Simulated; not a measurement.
# YTlF: what a guessed cell relaxes into, part 3 of 3

Aim: relax a trial structure of YTlF and see where it ends.

DFT PBE, scalar-relativistic, plane waves, PAW. Earlier steps stand in the parts before.

### Step 4. Full relaxation

The end of the coarse run is made exact in the group found at a tolerance of 0.06 Å and reduced to its primitive cell, now 3 atoms.

input.yaml

```yaml
crystal:
  lattice:
    - [3.3633706518, 0.0, 0.0]
    - [0.0, 3.3633706518, 0.0]
    - [0.0, 0.0, 6.307862243]
  atoms:
    - { symbol: "Y", position: [0.0, 0.0, 0.5] }
    - { symbol: Tl, position: [0.0, 0.0, 0.0] }
    - { symbol: F, position: [0.5, 0.5, 0.5] }
basis:
  ecutwfc: 420
kpoints:
  mp_grid: { grid: [14, 14, 8] }
hamiltonian:
  xc: pbe
scf:
  occupations: { method: gaussian, width: 0.1 }
output:
  forces: true
  stress: true
  eigenvalues: true
relax:
  adjacent_minimum: "off"
  f_tol: 0.01
  max_steps: 80
  cell: { stress_tol: 0.05 }
```

Command:

```sh
$ dft run input.yaml --threads 1 --pin off --max-ram 2048MiB --backend cpu --events-out ev --progress --plain --runs-dir out
```

Log (excerpt; [...] marks lines left out):

```text
Warning: RAYON_NUM_THREADS=1 ignored (pool sized by the plan → 1); use --threads N
[...]
Pseudopotentials: kind: paw
Pseudopotential: Y, paw, valence charge 11, recommended cutoff 420 eV (normal), Y.paw
Pseudopotential: Tl, paw, valence charge 13, recommended cutoff 420 eV (normal), Tl.paw
Pseudopotential: F, paw, valence charge 7, recommended cutoff 420 eV (normal), F.paw
Functional definition: PBE
[...]
Crystal: 3 atoms, lattice volume = 71.356 Å³
[...]
  F+E_penalty+E_count = -16102.87003413 eV   max|allowed force component| = 1.808e-30 eV/Å   (the final SCF, on the basis selected at the relaxed cell)
  cell:  # Å, volume = 71.4748 Å³
    - [3.3650461011512953, 0.0, 0.0]
    - [0.0, 3.3650461011512953, 0.0]
    - [0.0, 0.0, 6.312052979590011]
  atoms:
    - { symbol: Y, position: [1.863994145584384e-37, 4.659985363960959e-39, 0.5] }
    - { symbol: Tl, position: [-1.491195316467507e-37, 4.659985363960959e-39, 0.0] }
    - { symbol: F, position: [0.5, 0.5, 0.5] }
```

It took 66 s on 1 thread of Arm Neoverse N1, shared host; peak memory 0.5 GiB.

Step by step:

| step | energy from step 1 (eV/cell) | largest force component (eV/Å) | pressure (GPa) | volume (Å³) |
| --- | --- | --- | --- | --- |
| 1 | 0.0000 | 0.0000 | 0.08 | 71.36 |
| 2 | 0.0001 | 0.0000 | -0.01 | 71.47 |
| 3 | 0.0000 | 0.0000 | -0.01 | 71.47 |

Step 1 is the start. Step 3 repeats the geometry before it on a plane-wave basis chosen anew for that cell, so its energy need not be comparable with the rows above.

|  | before | after | change |
| --- | --- | --- | --- |
| a (Å) | 3.363 | 3.365 | 0.0 % |
| b (Å) | 3.363 | 3.365 | 0.0 % |
| c (Å) | 6.308 | 6.312 | +0.1 % |
| volume (Å³/atom) | 23.79 | 23.82 | +0.2 % |
| shortest distance (Å) | 2.378 | 2.379 | 0.0 % |
| space group (0.01 Å) | P4/mmm | P4/mmm | same |

The run keeps the 16 symmetry operations of the start, so it could not have lowered the symmetry.

### Step 5. Changed: mp_grid.shift [0.5, 0.5, 0.5], occupations.method tetrahedron_uncorrected, width left out

input.yaml

```yaml
crystal:
  lattice:
    - [3.3650461012, 0.0, 0.0]
    - [0.0, 3.3650461012, 0.0]
    - [0.0, 0.0, 6.3120529796]
  atoms:
    - { symbol: "Y", position: [0.0, 0.0, 0.5] }
    - { symbol: Tl, position: [0.0, 0.0, 0.0] }
    - { symbol: F, position: [0.5, 0.5, 0.5] }
basis:
  ecutwfc: 420
kpoints:
  mp_grid: { grid: [14, 14, 8], shift: [0.5, 0.5, 0.5] }
hamiltonian:
  xc: pbe
scf:
  occupations: { method: tetrahedron_uncorrected }
output:
  forces: true
  eigenvalues: true
  stress: true
```

Command:

```sh
$ dft run input.yaml --threads 1 --pin off --max-ram 2048MiB --backend cpu --events-out ev --progress --plain --runs-dir out
```

Log (excerpt; [...] marks lines left out):

```text
Warning: RAYON_NUM_THREADS=1 ignored (pool sized by the plan → 1); use --threads N
[...]
[... 5 set-up lines as earlier in the session ...]
[...]
Crystal: 3 atoms, lattice volume = 71.475 Å³
[...]
--- Stress (GPa, compression-positive) ---
       -0.000887       0.000000       0.000000
        0.000000      -0.000887       0.000000
        0.000000       0.000000       0.318015
  P = ⅓ Tr σ = 0.1054 GPa (1.054 kbar)
--- Band table (eV; the first three rows and the last of 112) ---
  k-point 0: bands = ["-34.3541", "-17.2261", "-14.2766", "-14.2157", "-14.1865", "-2.1615", "-2.0281", "-1.6412", "-1.6402", "-1.5206", "1.3733", "1.4462", "1.4784", "1.7408", "8.1875", "8.5768", "10.3222", "12.0887", "12.2344", "12.3015"]
[...]
```

Wall time 13 s (1 thread of Arm Neoverse N1, shared host); peak memory 0.41 GiB.

| run | ending | energy change | pressure (GPa) | gap (eV) | force (eV/Å) | cycles | time |
| --- | --- | --- | --- | --- | --- | --- | --- |
| step 4 | converged | 0 | 0.0 | 0.00 | 0.00 | - | 66 s |
| variant | converged | +16.8 meV/atom (σ→0) | 0.1 | 0.00 | 0.00 | 7 | 13 s |

Changing the k-point mesh and smearing moves the energy by +16.8 meV/atom (σ→0 values). More than one kind of setting changed, and this run alone doesn't tell their shares apart.

### Step 6. What came out

What follows sums up all 3 parts. Changes of volume or cell count from the first structure of part 1.

| quantity | value |
| --- | --- |
| symmetry at the end (tolerance 0.05 Å) | space group P4/mmm (No. 123) |
| conventional cell | a = 3.365 Å, b = 3.365 Å, c = 6.312 Å, α = 90.00°, β = 90.00°, γ = 90.00° |
| volume | 23.82 Å³/atom |
| energy over the elements (uncorrected; H, N, O, F and Cl as molecules) | -1.48 eV/atom |
| gap on the mesh | none (metal) |

**Reading.** The symmetry goes from space group P4/nmm (No. 129) to space group P4/mmm (No. 123), and the volume per atom grows by 29.0 % from the first guess. It lies below the elements, which doesn't yet make it stable: competing phases were not computed in this session. No finished test with a distortion of lower symmetry is shown, so the end may be a saddle point. The runs treat Tl without spin-orbit coupling. Spin polarisation is off in the runs that give these values; a magnetic solution could lie lower.
